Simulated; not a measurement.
# Hf3Mo: a trial structure relaxed, part 2 of 3

Where does Hf3Mo go from the start given, BiF3 (D0_3) type (Fm-3m, No. 225)?

DFT PBE, scalar-relativistic, plane waves, PAW. Earlier steps stand in the parts before.

## 3. A loose first relaxation

input.yaml reads:

```yaml
crystal:
  lattice:
    - [0.0, 3.4743220234, 3.4743220234]
    - [3.4743220234, 0.0, 3.4743220234]
    - [3.4743220234, 3.4743220234, 0.0]
  atoms:
    - { symbol: Hf, position: [0.5, 0.5, 0.5] }
    - { symbol: Hf, position: [0.25, 0.25, 0.25] }
    - { symbol: Hf, position: [0.75, 0.75, 0.75] }
    - { symbol: Mo, position: [0.0, 0.0, 0.0] }
basis:
  ecutwfc: 420
kpoints:
  mp_grid: { grid: [4, 4, 4] }
hamiltonian:
  xc: pbe
scf:
  occupations: { method: gaussian, width: 0.1 }
  lower_state_search: "off"
output:
  forces: true
  stress: true
  eigenvalues: true
relax:
  adjacent_minimum: "off"
  f_tol: 0.04
  max_steps: 70
  cell: { stress_tol: 0.4 }
```

Command:

```
> dft run input.yaml --threads 1 --pin off --max-ram 2560MiB --backend cpu --events-out ev --progress --plain --runs-dir out
```

Log:

```text
Warning: RAYON_NUM_THREADS=1 ignored (pool sized by the plan → 1); use --threads N
Engine: dft, x86_64-unknown-linux-gnu
Pseudopotentials: kind: paw
Pseudopotential: Hf, paw, valence charge 26, recommended cutoff 420 eV (normal), Hf.paw
Pseudopotential: Mo, paw, valence charge 14, recommended cutoff 420 eV (normal), Mo.paw
Functional definition: PBE
  parameter kappa = 0.804
  parameter beta = 0.06672455060314922
  exchange = pbe_x(kappa = kappa, mu = beta*pi^2/3)
  correlation = pbe_c(beta = beta)
Crystal: 4 atoms, lattice volume = 83.876 Å³
Basis set: ecut = 420 eV, 1639 PW (Γ), exchange–correlation on 72×72×72 points (8 copies of the dense FFT grid, shifted against one another)
Bands: 56, of which v1, the nominal top of the filled ones, is band 46 counted from 1 (45 counted from 0)
Symmetry: 48 space group operations
Space group: Fm-3m (ITA 225), of the structure as read, at distance tolerance 4.4e-5 Å
k-points: 8 of 64
Non-local potential: Hf, projectors of the file, l = 0: 3, l = 1: 2, l = 2: 2, l = 3: 3
Non-local potential: Mo, projectors of the file, l = 0: 3, l = 1: 2, l = 2: 2, l = 3: 1
PAW form: soft (Blöchl's): semilocal exchange-correlation on the pseudo side does not see the compensation charge
PAW one-centre angular grid: Hf, 590 points (default); XC on 64 Gauss nodes
PAW one-centre angular grid: Mo, 590 points (default); XC on 64 Gauss nodes
Initial density: superposition of atomic densities (neutral atoms: chi_scale 0, normalization atom), corrected by the library's trained network
Initial wavefunctions: pseudopotential atomic-orbital guess
Functional: x = pbe(κ = 0.804, μ = 0.2195149727645171), c = pbe(β = 0.06672455060314922)
SCF iter   1: F=—  HF=-52119.469734 eV  |F-HF|=—  |Δ(HF+E_count)|=         —  Δρ=4.46e-3  dr2=3.42e-2  ethr=1.77e-3  ⟨swp⟩=4.5  Hψ=1302  notcnv=0
preconditioner: auto → Kerker (q_TF=auto, 2.771 Å⁻¹)  [metal: Δε(μ)=0.101 eV  Ē_g=17.605 eV  σ=0.100 eV  W_gap=0.45  n_scr=26 (ndim 8)  ℏωp=37.2 eV  f_vac=0.000  D(μ)=9.73/eV (n_scr^D=136)]
SCF iter   2: F=—  HF=-52119.467735 eV  |F-HF|=—  |Δ(HF+E_count)|=   2.00e-3  Δρ=2.62e-3  dr2=1.22e-2  ethr=3.72e-5  ⟨swp⟩=1.9  Hψ=585  notcnv=0
SCF iter   3: F=—  HF=-52119.466202 eV  |F-HF|=—  |Δ(HF+E_count)|=   1.53e-3  Δρ=4.89e-4  dr2=2.70e-4  ethr=1.33e-5  ⟨swp⟩=2.0  Hψ=659  notcnv=0
SCF iter   4: F=—  HF=-52119.465832 eV  |F-HF|=—  |Δ(HF+E_count)|=   3.69e-4  Δρ=3.25e-4  dr2=6.56e-5  ethr=2.94e-7  ⟨swp⟩=2.9  Hψ=844  notcnv=0
SCF iter   5: F=—  HF=-52119.465851 eV  |F-HF|=—  |Δ(HF+E_count)|=   1.82e-5  Δρ=9.72e-5  dr2=9.04e-6  ethr=7.13e-8  ⟨swp⟩=2.0  Hψ=786  notcnv=0
SCF iter   6: F=—  HF=-52119.465850 eV  |F-HF|=—  |Δ(HF+E_count)|=   6.10e-7  Δρ=2.02e-5  dr2=3.67e-7  ethr=9.82e-9  ⟨swp⟩=2.0  Hψ=782  notcnv=0
SCF iter   7: F=—  HF=-52119.465850 eV  |F-HF|=—  |Δ(HF+E_count)|=   1.53e-7  Δρ=1.10e-5  dr2=6.11e-8  ethr=1.09e-10  ⟨swp⟩=10.0  Hψ=2183  notcnv=0
SCF iter   8: F=-52119.465850 eV  HF=-52119.465850 eV  |F-HF|=9.65e-8  |Δ(HF+E_count)|=   6.72e-8  Δρ=6.40e-6  dr2=3.90e-8  ethr=6.64e-11  ⟨swp⟩=5.2  Hψ=1739  notcnv=0
SCF 1 converged in 8 iterations: F = -52119.465850 eV  dr2 = 3.90e-8
relax step   1: F+E_penalty+E_count = -52119.46584998 eV  Δ(F+E_penalty+E_count) = +0.000e0 eV  max|allowed force component| = 1.850e-17 eV/Å  Δτ_max = 0.0000 Å  P = -5.182 GPa  Ω = 83.876 Å³  (8 SCF iters, dr2 threshold 1.00e-7 eV, accepted)
Crystal: 4 atoms, lattice volume = 74.022 Å³
Basis set: ecut = 420 eV, 1459 PW (Γ), exchange–correlation on 72×72×72 points (8 copies of the dense FFT grid, shifted against one another)
Initial density: handed on by an earlier stage of this run
Initial wavefunctions: those handed on with the density
iter 1 solved again at ethr=2.11e-3 eV; its pass at ethr=3.10e-3 eV (dr2=1.94e0 eV) is discarded
SCF iter   1: F=—  HF=-52119.521903 eV  |F-HF|=—  |Δ(HF+E_count)|=         —  Δρ=3.04e-2  dr2=1.94e0  ethr=2.11e-3  ⟨swp⟩=1.0  Hψ=1897  notcnv=0
preconditioner: auto → Kerker (q_TF=auto, 2.829 Å⁻¹)  [metal: Δε(μ)=0.052 eV  Ē_g=17.788 eV  σ=0.100 eV  W_gap=0.29  n_scr=26 (ndim 8)  ℏωp=39.6 eV  f_vac=0.000  D(μ)=7.07/eV (n_scr^D=88)]
SCF iter   2: F=—  HF=-52119.395869 eV  |F-HF|=—  |Δ(HF+E_count)|=   1.26e-1  Δρ=1.66e-2  dr2=5.82e-1  ethr=2.11e-3  ⟨swp⟩=1.0  Hψ=448  notcnv=0
SCF iter   3: F=—  HF=-52119.342107 eV  |F-HF|=—  |Δ(HF+E_count)|=   5.38e-2  Δρ=2.36e-3  dr2=5.37e-3  ethr=6.32e-4  ⟨swp⟩=2.0  Hψ=530  notcnv=0
SCF iter   4: F=—  HF=-52119.342282 eV  |F-HF|=—  |Δ(HF+E_count)|=   1.75e-4  Δρ=1.02e-3  dr2=8.29e-4  ethr=5.84e-6  ⟨swp⟩=2.0  Hψ=671  notcnv=0
SCF iter   5: F=—  HF=-52119.341279 eV  |F-HF|=—  |Δ(HF+E_count)|=   1.00e-3  Δρ=4.17e-4  dr2=1.10e-4  ethr=9.01e-7  ⟨swp⟩=2.1  Hψ=832  notcnv=0
SCF iter   6: F=—  HF=-52119.341310 eV  |F-HF|=—  |Δ(HF+E_count)|=   3.11e-5  Δρ=1.03e-4  dr2=8.59e-6  ethr=1.19e-7  ⟨swp⟩=2.0  Hψ=787  notcnv=0
SCF iter   7: F=—  HF=-52119.341307 eV  |F-HF|=—  |Δ(HF+E_count)|=   2.78e-6  Δρ=2.47e-5  dr2=4.07e-7  ethr=9.34e-9  ⟨swp⟩=2.0  Hψ=806  notcnv=0
SCF iter   8: F=—  HF=-52119.341307 eV  |F-HF|=—  |Δ(HF+E_count)|=   1.41e-7  Δρ=1.33e-5  dr2=6.89e-8  ethr=4.35e-10  ⟨swp⟩=7.0  Hψ=2088  notcnv=0
SCF iter   9: F=-52119.341307 eV  HF=-52119.341307 eV  |F-HF|=1.64e-8  |Δ(HF+E_count)|=   8.55e-8  Δρ=5.45e-6  dr2=1.64e-8  ethr=7.49e-11  ⟨swp⟩=4.9  Hψ=1664  notcnv=0
SCF 2 converged in 9 iterations: F = -52119.341307 eV  dr2 = 1.64e-8
relax step   2: F+E_penalty+E_count = -52119.34130701 eV  Δ(F+E_penalty+E_count) = +1.245e-1 eV  max|allowed force component| = 2.313e-17 eV/Å  Δτ_max = 0.0000 Å  P = +11.142 GPa  Ω = 74.022 Å³  energy of the carried Pulay correction = +2.367e-3 eV  (9 SCF iters, dr2 threshold 4.00e-7 eV, rejected (line search))
Crystal: 4 atoms, lattice volume = 80.476 Å³
Basis set: ecut = 420 eV, 1591 PW (Γ), exchange–correlation on 72×72×72 points (8 copies of the dense FFT grid, shifted against one another)
iter 1 solved again at ethr=1.17e-3 eV; its pass at ethr=3.10e-3 eV (dr2=1.08e0 eV) is discarded
SCF iter   1: F=—  HF=-52119.630521 eV  |F-HF|=—  |Δ(HF+E_count)|=         —  Δρ=2.14e-2  dr2=1.08e0  ethr=1.17e-3  ⟨swp⟩=1.1  Hψ=1896  notcnv=0
preconditioner: auto → Resta (q_TF=auto, 2.790 Å⁻¹)  ε∞=5.6  [insulator: Δε(μ)=0.138 eV  Ē_g=17.629 eV  σ=0.100 eV  W_gap=0.51  n_scr=26 (ndim 8)  ℏωp=37.9 eV  f_vac=0.000  D(μ)=6.51/eV (n_scr^D=64)  ε∞_Penn≈5.6]
SCF iter   2: F=—  HF=-52119.551927 eV  |F-HF|=—  |Δ(HF+E_count)|=   7.86e-2  Δρ=9.94e-3  dr2=2.31e-1  ethr=1.17e-3  ⟨swp⟩=1.2  Hψ=450  notcnv=0
SCF iter   3: F=—  HF=-52119.531628 eV  |F-HF|=—  |Δ(HF+E_count)|=   2.03e-2  Δρ=1.46e-3  dr2=1.18e-3  ethr=2.51e-4  ⟨swp⟩=1.4  Hψ=452  notcnv=0
SCF iter   4: F=—  HF=-52119.531657 eV  |F-HF|=—  |Δ(HF+E_count)|=   2.93e-5  Δρ=7.71e-4  dr2=5.51e-4  ethr=1.28e-6  ⟨swp⟩=2.0  Hψ=805  notcnv=0
SCF iter   5: F=—  HF=-52119.531418 eV  |F-HF|=—  |Δ(HF+E_count)|=   2.39e-4  Δρ=2.25e-4  dr2=3.66e-5  ethr=5.99e-7  ⟨swp⟩=2.0  Hψ=816  notcnv=0
SCF iter   6: F=—  HF=-52119.531403 eV  |F-HF|=—  |Δ(HF+E_count)|=   1.44e-5  Δρ=5.22e-5  dr2=3.59e-6  ethr=3.98e-8  ⟨swp⟩=2.0  Hψ=773  notcnv=0
SCF iter   7: F=—  HF=-52119.531411 eV  |F-HF|=—  |Δ(HF+E_count)|=   7.67e-6  Δρ=9.62e-6  dr2=9.26e-8  ethr=3.90e-9  ⟨swp⟩=2.1  Hψ=724  notcnv=0
SCF iter   8: F=—  HF=-52119.531411 eV  |F-HF|=—  |Δ(HF+E_count)|=   1.08e-7  Δρ=5.13e-6  dr2=1.08e-8  ethr=1.01e-10  ⟨swp⟩=3.2  Hψ=915  notcnv=0
SCF iter   9: F=—  HF=-52119.531411 eV  |F-HF|=—  |Δ(HF+E_count)|=   4.32e-9  Δρ=2.12e-6  dr2=3.38e-9  ethr=2.78e-12  ⟨swp⟩=5.9  Hψ=1922  notcnv=0
SCF iter  10: F=-52119.531411 eV  HF=-52119.531411 eV  |F-HF|=2.91e-11  |Δ(HF+E_count)|=  4.95e-10  Δρ=2.62e-7  dr2=6.43e-11  ethr=2.78e-12  ⟨swp⟩=5.0  Hψ=1744  notcnv=0
SCF 3 converged in 10 iterations: F = -52119.531411 eV  dr2 = 6.43e-11
relax step   3: F+E_penalty+E_count = -52119.53141067 eV  Δ(F+E_penalty+E_count) = -6.556e-2 eV  max|allowed force component| = 3.816e-17 eV/Å  Δτ_max = 0.0000 Å  P = -0.754 GPa  Ω = 80.476 Å³  energy of the carried Pulay correction = +7.845e-4 eV  (10 SCF iters, accepted)
Crystal: 4 atoms, lattice volume = 79.925 Å³
Basis set: ecut = 420 eV, 1471 PW (Γ), exchange–correlation on 72×72×72 points (8 copies of the dense FFT grid, shifted against one another)
iter 1 solved again at ethr=8.40e-6 eV; its pass at ethr=3.10e-3 eV (dr2=7.73e-3 eV) is discarded
SCF iter   1: F=—  HF=-52119.533375 eV  |F-HF|=—  |Δ(HF+E_count)|=         —  Δρ=1.78e-3  dr2=7.44e-3  ethr=8.40e-6  ⟨swp⟩=2.1  Hψ=1473  notcnv=0
preconditioner: auto → Resta (q_TF=auto, 2.793 Å⁻¹)  ε∞=5.7  [insulator: Δε(μ)=0.137 eV  Ē_g=17.647 eV  σ=0.100 eV  W_gap=0.63  n_scr=26 (ndim 8)  ℏωp=38.1 eV  f_vac=0.000  D(μ)=7.74/eV (n_scr^D=112)  ε∞_Penn≈5.7]
SCF iter   2: F=—  HF=-52119.532898 eV  |F-HF|=—  |Δ(HF+E_count)|=   4.77e-4  Δρ=8.60e-4  dr2=1.69e-3  ethr=8.08e-6  ⟨swp⟩=1.0  Hψ=448  notcnv=0
SCF iter   3: F=—  HF=-52119.532750 eV  |F-HF|=—  |Δ(HF+E_count)|=   1.47e-4  Δρ=1.28e-4  dr2=1.30e-5  ethr=1.84e-6  ⟨swp⟩=1.4  Hψ=452  notcnv=0
SCF iter   4: F=—  HF=-52119.532734 eV  |F-HF|=—  |Δ(HF+E_count)|=   1.62e-5  Δρ=6.48e-5  dr2=1.98e-6  ethr=1.41e-8  ⟨swp⟩=2.2  Hψ=840  notcnv=0
iter 5 did not close the SCF: its close was put off for the readings that it lacked (scf_convergence_deferred on its scf_iter line)
SCF iter   5: F=-52119.532730 eV  HF=-52119.532730 eV  |F-HF|=5.83e-8  |Δ(HF+E_count)|=   4.54e-6  Δρ=1.78e-5  dr2=1.73e-7  ethr=2.16e-9  ⟨swp⟩=2.9  Hψ=862  notcnv=0
SCF iter   6: F=-52119.532730 eV  HF=-52119.532730 eV  |F-HF|=3.52e-8  |Δ(HF+E_count)|=   1.33e-8  Δρ=3.82e-6  dr2=1.08e-8  ethr=1.88e-10  ⟨swp⟩=3.9  Hψ=2014  notcnv=0
SCF 4 converged in 6 iterations: F = -52119.532730 eV  dr2 = 1.08e-8
relax step   4: F+E_penalty+E_count = -52119.53272974 eV  Δ(F+E_penalty+E_count) = -1.319e-3 eV  max|allowed force component| = 2.342e-17 eV/Å  Δτ_max = 0.0000 Å  P = +0.068 GPa  Ω = 79.925 Å³  energy of the carried Pulay correction = +9.147e-4 eV  (6 SCF iters, dr2 threshold 4.00e-7 eV, accepted)
Initial wavefunctions: pseudopotential atomic-orbital guess (no wavefunctions were taken with the density)
iter 1 solved again at ethr=3.37e-9 eV; its pass at ethr=3.10e-3 eV (dr2=3.10e-6 eV) is discarded
SCF iter   1: F=—  HF=-52119.531769 eV  |F-HF|=—  |Δ(HF+E_count)|=         —  Δρ=6.57e-5  dr2=4.69e-7  ethr=3.37e-9  ⟨swp⟩=4.8  Hψ=3123  notcnv=0
preconditioner: auto → Resta (q_TF=auto, 2.793 Å⁻¹)  ε∞=5.7  [insulator: Δε(μ)=0.148 eV  Ē_g=17.645 eV  σ=0.100 eV  W_gap=0.67  n_scr=26 (ndim 8)  ℏωp=38.1 eV  f_vac=0.000  D(μ)=7.64/eV (n_scr^D=112)  ε∞_Penn≈5.7]
SCF iter   2: F=—  HF=-52119.531763 eV  |F-HF|=—  |Δ(HF+E_count)|=   6.72e-6  Δρ=4.64e-5  dr2=7.25e-7  ethr=5.10e-10  ⟨swp⟩=3.4  Hψ=993  notcnv=0
SCF iter   3: F=—  HF=-52119.531763 eV  |F-HF|=—  |Δ(HF+E_count)|=   1.39e-7  Δρ=2.53e-5  dr2=1.47e-7  ethr=5.10e-10  ⟨swp⟩=2.0  Hψ=795  notcnv=0
SCF iter   4: F=—  HF=-52119.531763 eV  |F-HF|=—  |Δ(HF+E_count)|=   4.10e-8  Δρ=3.61e-6  dr2=3.10e-9  ethr=1.60e-10  ⟨swp⟩=2.0  Hψ=793  notcnv=0
iter 5 did not close the SCF: its close was put off for the readings that it lacked (scf_convergence_deferred on its scf_iter line)
SCF iter   5: F=-52119.531763 eV  HF=-52119.531763 eV  |F-HF|=1.59e-9  |Δ(HF+E_count)|=   2.32e-9  Δρ=9.20e-7  dr2=3.79e-10  ethr=3.37e-12  ⟨swp⟩=2.5  Hψ=841  notcnv=0
SCF iter   6: F=-52119.531763 eV  HF=-52119.531763 eV  |F-HF|=5.09e-11  |Δ(HF+E_count)|=  4.73e-10  Δρ=4.74e-7  dr2=7.08e-11  ethr=1.00e-12  ⟨swp⟩=3.8  Hψ=1883  notcnv=0
SCF 5 converged in 6 iterations: F = -52119.531763 eV  dr2 = 7.08e-11
relax step   5: F+E_penalty+E_count = -52119.53176260 eV  Δ(F+E_penalty+E_count) = +9.671e-4 eV  max|allowed force component| = 2.197e-17 eV/Å  Δτ_max = 0.0000 Å  P = +0.069 GPa  Ω = 79.925 Å³  stress off target by 6.87e-2 GPa  SCF on the basis re-selected at this cell (its energy is not comparable with the rows above)  (6 SCF iters)
basis re-selected at this cell: Δ(F+E_penalty+E_count) = +9.671e-4 eV, ΔP = +0.001 GPa vs the last step (what re-selecting the basis moved, of the pressure what is left beyond the Pulay correction that the steps carried, after the strain that the cell walked since its last selection, with what the two solves' SCF thresholds leave and, on support functions, any second-order correction that the steps lacked; it is no measure of the basis error at this ecutwfc). This SCF's stress stands 6.87e-2 GPa from its target on what of the cell is left free (relax.cell.stress_tol is 4.00e-1 GPa) and its largest allowed force component is 2.20e-17 eV/Å (relax.f_tol is 4.00e-2 eV/Å): within both
SCF converged after 6 iterations
Free energy (F): -52119.531763 eV
Harris-Foulkes:  -52119.531763 eV  (|F-HF|=5.09e-11)
Internal energy: -52119.493552 eV  (E = F + TS)
E sigma→0 (E₀):  -52119.512657 eV
Entropy (-TS):   -0.038211 eV (-9.553 meV/atom)
Fermi energy:    20.406395 eV
--- Per-component energies (eV) ---
  E_band       = 137.668153
  E_kinetic    = 1719.339576
  E_local      = -16003.304160  (includes V_loc(G=0)·N_el)
  E_nonlocal   = -3588.718990
  E_hartree    = 7460.813158
  E_xc         = -1085.400861
  E_vxc        = -1029.749162  (∫ρ·V_xc dr)
  E_paw        = -23986.210231  (= ΣΔE_a)
  E_vpaw       = 4118.475355  (= ΣTr[D̂ρ^β])
  E_aug_tail   = 0.000036  (compensation charges beyond the density's cutoff)
  E_ewald      = -16636.012079
  E_smearing   = -0.038211  (= −TS)
  E_closure    = 0.000000  (closes the sum)
  Σ components = -52119.531763   (vs F -52119.531763, Δ=0.00e0)
--- Forces (eV/Å), atoms counted from 1 ---
  atom   1  Hf     0.00000000     0.00000000    -0.00000000
  atom   2  Hf    -0.00000000    -0.00000000    -0.00000000
  atom   3  Hf     0.00000000    -0.00000000    -0.00000000
  atom   4  Mo     0.00000000     0.00000000    -0.00000000
  max |Σ_I F_I| component: 2.08e-17 eV/Å
--- Stress (GPa, compression-positive) ---
        0.068703      -0.000000       0.000000
       -0.000000       0.068703      -0.000000
       -0.000000      -0.000000       0.068703
  P = ⅓ Tr σ = 0.0687 GPa (0.687 kbar)
--- Band table (eV; the first three rows and the last of 8) ---
  k-point 0: bands = ["-41.0573", "-40.7824", "-40.7751", "-39.7139", "-13.8175", "-13.8175", "-13.8175", "-9.9301", "-9.9301", "-9.9301", "-9.5983", "-9.5983", "-9.5983", "-9.2449", "-9.2449", "-9.2449", "8.9506", "8.9731", "8.9731", "8.9731", "8.9838", "8.9838", "8.9838", "9.2199", "9.2232", "9.2232", "9.2232", "9.2308", "9.2308", "9.2308", "9.2371", "9.2371", "9.2371", "9.2417", "9.2417", "9.2417", "9.2476", "13.4209", "17.2706", "17.2706", "19.2512", "19.2512", "19.2512", "19.7577", "19.7577", "19.7577", "21.4755", "21.4755", "21.4755", "23.3569", "23.3569", "25.5350", "25.5350", "26.4175", "26.4175", "26.9168"]
  k-point 1: bands = ["-41.0504", "-40.7850", "-40.7782", "-39.7154", "-13.8195", "-13.8195", "-13.8176", "-9.9754", "-9.9754", "-9.9576", "-9.5409", "-9.5409", "-9.4722", "-9.3496", "-9.2530", "-9.2530", "8.9540", "8.9735", "8.9737", "8.9737", "8.9812", "8.9829", "8.9829", "9.2240", "9.2250", "9.2250", "9.2263", "9.2284", "9.2284", "9.2310", "9.2318", "9.2345", "9.2345", "9.2389", "9.2389", "9.2405", "9.2419", "14.3135", "17.8403", "17.8403", "18.4628", "18.9666", "19.1937", "19.1937", "19.8109", "19.8109", "20.9768", "20.9768", "22.0820", "23.3044", "23.3919", "23.3919", "25.1004", "25.1004", "25.5491", "25.5491"]
  k-point 2: bands = ["-41.0434", "-40.7873", "-40.7817", "-39.7170", "-13.8215", "-13.8215", "-13.8170", "-10.0116", "-10.0116", "-9.9463", "-9.5016", "-9.4908", "-9.4908", "-9.3372", "-9.2629", "-9.2629", "8.9577", "8.9739", "8.9741", "8.9741", "8.9789", "8.9822", "8.9822", "9.2244", "9.2271", "9.2279", "9.2279", "9.2284", "9.2299", "9.2299", "9.2312", "9.2312", "9.2319", "9.2319", "9.2333", "9.2369", "9.2388", "16.2931", "16.6768", "18.9211", "18.9211", "19.2255", "19.2780", "19.2780", "19.4697", "19.4697", "19.6078", "20.1519", "20.1519", "23.6510", "23.6510", "24.3875", "24.3875", "24.8217", "25.2549", "25.2549"]
  k-point 7: bands = ["-41.0389", "-40.7864", "-40.7864", "-39.7180", "-13.8270", "-13.8197", "-13.8197", "-10.1118", "-9.9514", "-9.9514", "-9.6003", "-9.3943", "-9.3939", "-9.3119", "-9.3119", "-9.2742", "8.9610", "8.9744", "8.9744", "8.9748", "8.9804", "8.9808", "8.9808", "9.2123", "9.2147", "9.2216", "9.2220", "9.2220", "9.2245", "9.2306", "9.2306", "9.2354", "9.2368", "9.2396", "9.2396", "9.2460", "9.2485", "17.0325", "17.0550", "17.0550", "17.5131", "19.7024", "19.7415", "20.0515", "20.0515", "20.2367", "20.5076", "20.5076", "20.5847", "22.6004", "23.1645", "23.1645", "23.3978", "25.0783", "25.3129", "25.7531"]
--- Relaxed structure (4 steps of the walk, 3 accepted, 1 SCFs on fresh bases) ---
  F+E_penalty+E_count = -52119.53176260 eV   max|allowed force component| = 2.197e-17 eV/Å   (the final SCF, on the basis selected at the relaxed cell)
  cell:  # Å, volume = 79.9249 Å³
    - [3.1846075205597446e-34, 3.418881403684106, 3.418881403684106]
    - [3.418881403684106, 6.369215041119488e-34, 3.418881403684106]
    - [3.418881403684106, 3.418881403684106, 1.2738430082238982e-35]
  atoms:
    - { symbol: Hf, position: [0.5, 0.5, 0.5] }
    - { symbol: Hf, position: [0.25, 0.25, 0.25] }
    - { symbol: Hf, position: [0.7500000000000001, 0.7500000000000001, 0.7500000000000001] }
    - { symbol: Mo, position: [5.624865355254545e-36, -7.277081444567408e-36, -3.8384419522022734e-36] }
```

It took 15 s on 1 thread of Intel Xeon Platinum 8488C (Sapphire Rapids), shared host; peak memory 0.42 GiB.

Relaxation path:

| step | E - E(step 1) (eV/cell) | largest force component (eV/Å) | pressure (GPa) | volume (Å³) |
| --- | --- | --- | --- | --- |
| 1 | 0.0000 | 0.0000 | -5.18 | 83.88 |
| 2 | 0.1245 | 0.0000 | 11.14 | 74.02 |
| 3 | -0.0656 | 0.0000 | -0.75 | 80.48 |
| 4 | -0.0669 | 0.0000 | 0.07 | 79.92 |
| 5 | -0.0659 | 0.0000 | 0.07 | 79.92 |

Step 1 is the start. Step 5 repeats the geometry before it on a plane-wave basis chosen anew for that cell, so its energy need not be comparable with the rows above. Step 2 was tried and not accepted.

Lengths and angles in the start's conventional setting:

|  | before | after | change |
| --- | --- | --- | --- |
| a (Å) | 6.949 | 6.838 | -1.6 % |
| b (Å) | 6.949 | 6.838 | -1.6 % |
| c (Å) | 6.949 | 6.838 | -1.6 % |
| volume (Å³/atom) | 20.97 | 19.98 | -4.7 % |
| shortest distance (Å) | 3.009 | 2.961 | -1.6 % |
| space group (0.01 Å) | Fm-3m | Fm-3m | same |

The run keeps the 48 symmetry operations of the start, so it could not have lowered the symmetry.

[end of part 2 of 3]
